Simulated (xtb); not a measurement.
# BSiNH5OF (SMILES NB(F)O[SiH3]) at GFN2-xTB

Wanted: a structure relaxation of BSiNH5OF. 

The results are computed with xtb 6.7.1.

4 further runs of the same task are left out: 3 that didn't finish, 1 set aside as unsound or not needed.

### Step 1. Starting point

BSiNH5OF: 10 atoms, total charge 0, spin state singlet. SMILES: `NB(F)O[SiH3]`. The shape comes from a force field and isn't a relaxed structure. This is one conformer, not always the lowest. The run starts from this shape.

Bond lengths: N1–B2 1.511 Å, B2–F3 1.436 Å, B2–O4 1.456 Å, O4–Si5 1.677 Å, N1–H6 1.008 Å, N1–H7 1.094 Å, Si5–H8 1.447 Å, Si5–H9 1.514 Å, Si5–H10 1.477 Å. Some angles: N1–B2–F3 120.6°, N1–B2–O4 121.7°, F3–B2–O4 117.6°, B2–O4–Si5 109.1°, B2–N1–H6 109.7°, B2–N1–H7 103.7°, O4–Si5–H8 111.3°, O4–Si5–H9 110.2°, O4–Si5–H10 108.2°, H6–N1–H7 103.5°.

### Step 2. A structure relaxation at GFN2-xTB

The input, xtb.inp:

```
$chrg 0
$spin 0
$end
```

The input, input.sdf:

```

     RDKit          3D

 10  9  0  0  0  0  0  0  0  0999 V2000
   -1.2407    0.6034    1.2046 N   0  0  0  0  0  0  0  0  0  0  0  0
   -0.4458    0.8740   -0.0512 B   0  0  0  0  0  0  0  0  0  0  0  0
    0.2984    2.0932   -0.1975 F   0  0  0  0  0  0  0  0  0  0  0  0
   -0.4028   -0.0794   -1.1510 O   0  0  0  0  0  0  0  0  0  0  0  0
    0.8150   -1.1952   -0.8612 Si  0  0  0  0  0  4  0  0  0  0  0  0
   -0.6405    0.6840    2.0098 H   0  0  0  0  0  0  0  0  0  0  0  0
   -1.8985    1.4738    1.2886 H   0  0  0  0  0  0  0  0  0  0  0  0
    0.8828   -2.1836   -1.9156 H   0  0  0  0  0  0  0  0  0  0  0  0
    0.6136   -1.8505    0.4887 H   0  0  0  0  0  0  0  0  0  0  0  0
    2.1016   -0.4708   -0.8124 H   0  0  0  0  0  0  0  0  0  0  0  0
  2  1  1  0
  3  2  1  0
  4  2  1  0
  5  4  1  0
  6  1  1  0
  7  1  1  0
  8  5  1  0
  9  5  1  0
 10  5  1  0
M  END
$$$$
```

Launch:

```bash
$ xtb input.sdf --json --input xtb.inp --gfn 2 -o -P 1 > xtb.out 2> xtb.err
```

The program printed:

```text
* xtb version 6.7.1
[...]
          :  # basis functions                  31          :
[...]
          :  # electrons                        30          :
[...]
          :  Hamiltonian                  GFN2-xTB          :
[...]
          :  net charge                          0          :
          :  unpaired electrons                  0          :
[...]
   *** convergence criteria satisfied after 13 iterations ***
[...]
   *** GEOMETRY OPTIMIZATION CONVERGED AFTER 42 ITERATIONS ***
[...]
   *** convergence criteria satisfied after 3 iterations ***
[...]
         ::                     SUMMARY                     ::
         :::::::::::::::::::::::::::::::::::::::::::::::::::::
         :: total energy             -17.420545061034 Eh    ::
         :: gradient norm              0.000725734328 Eh/a0 ::
         :: HOMO-LUMO gap              6.368107221478 eV    ::
         ::.................................................::
         :: SCC energy               -17.553130668693 Eh    ::
         :: -> isotropic ES            0.091279047156 Eh    ::
         :: -> anisotropic ES         -0.000938309051 Eh    ::
         :: -> anisotropic XC         -0.002174743439 Eh    ::
         :: -> dispersion             -0.004908200286 Eh    ::
         :: repulsion energy           0.132585607659 Eh    ::
         :: add. restraining           0.000000000000 Eh    ::
         :: total charge               0.000000000000 e     ::
         :::::::::::::::::::::::::::::::::::::::::::::::::::::
[...]
        15        2.0000           -0.4112234             -11.1900 (HOMO)
        16                         -0.1771998              -4.8219 (LUMO)
[...]
     #   Z          covCN         q      C6AA      α(0)
     1   7          2.562    -0.373    29.650     8.087
     2   5          2.383     0.509    19.128     8.160
     3   9          0.722    -0.332    12.704     4.209
     4   8          1.558    -0.426    21.419     6.244
     5  14          3.558     0.513    98.534    19.109
     6   1          0.861     0.178     1.223     1.733
     7   1          0.861     0.184     1.192     1.710
     8   1          0.918    -0.082     4.970     3.487
     9   1          0.919    -0.087     5.123     3.540
    10   1          0.918    -0.084     5.047     3.514
[...]
molecular dipole:
                 x           y           z       tot (Debye)
 q only:       -0.012      -0.380       0.623
   full:       -0.222      -0.135       0.811       2.165
molecular quadrupole (traceless):
[...]
          | TOTAL ENERGY              -17.420545061034 Eh   |
          | GRADIENT NORM               0.000725734328 Eh/α |
          | HOMO-LUMO GAP               6.368107221478 eV   |
           -------------------------------------------------
[...]
```

Standard error:

```text
normal termination of xtb
```

Run time: 0.2 s. Hardware: 1 thread of Arm Neoverse V1, shared host.

Steps, from the record of the run:

```
step  energy from the first frame kept (eV)
   0                                 0.0000
   2                                -0.8055
   4                                -1.0638
   6                                -1.3189
   8                                -1.5801
  10                                -1.5264
  12                                -1.6913
  14                                -1.7061
  16                                -1.7202
  18                                -1.7268
  20                                -1.7277
  22                                -1.7288
  24                                -1.7296
  26                                -1.7318
  28                                -1.7381
  30                                -1.7536
  32                                -1.7610
  34                                -1.7642
  36                                -1.7651
  38                                -1.7656
  40                                -1.7658
  41                                -1.7659
```

After the run. Bond lengths: N1–B2 1.394 Å, B2–F3 1.350 Å, B2–O4 1.331 Å, O4–Si5 1.618 Å, N1–H6 1.002 Å, N1–H7 1.003 Å, Si5–H8 1.463 Å, Si5–H9 1.462 Å, Si5–H10 1.464 Å. Some angles: N1–B2–F3 117.2°, N1–B2–O4 122.9°, F3–B2–O4 119.9°, B2–O4–Si5 146.8°, B2–N1–H6 123.4°, B2–N1–H7 122.3°, O4–Si5–H8 110.9°, O4–Si5–H9 101.4°, O4–Si5–H10 108.1°, H6–N1–H7 114.3°.

### Step 3. Results

At GFN2-xTB:

```
                      quantity          value
       total energy at the end   -17.42055 Eh
                 dipole moment         2.17 D
                   HOMO energy      -11.19 eV
                   LUMO energy       -4.82 eV
                 HOMO–LUMO gap        6.37 eV
             dispersion energy  -12.89 kJ/mol
mean polarisability (D4 model)     59.8 bohr³
```

At the final geometry: Bond lengths: N1–B2 1.394 Å, B2–F3 1.350 Å, B2–O4 1.331 Å, O4–Si5 1.618 Å, N1–H6 1.002 Å, N1–H7 1.003 Å, Si5–H8 1.463 Å, Si5–H9 1.462 Å, Si5–H10 1.464 Å. Some angles: N1–B2–F3 117.2°, N1–B2–O4 122.9°, F3–B2–O4 119.9°, B2–O4–Si5 146.8°, B2–N1–H6 123.4°, B2–N1–H7 122.3°, O4–Si5–H8 110.9°, O4–Si5–H9 101.4°, O4–Si5–H10 108.1°, H6–N1–H7 114.3°. The optimisation took 42 steps and changed the energy by -1.766 eV. Mulliken charges run from -0.43 on O4 to +0.51 on Si5.
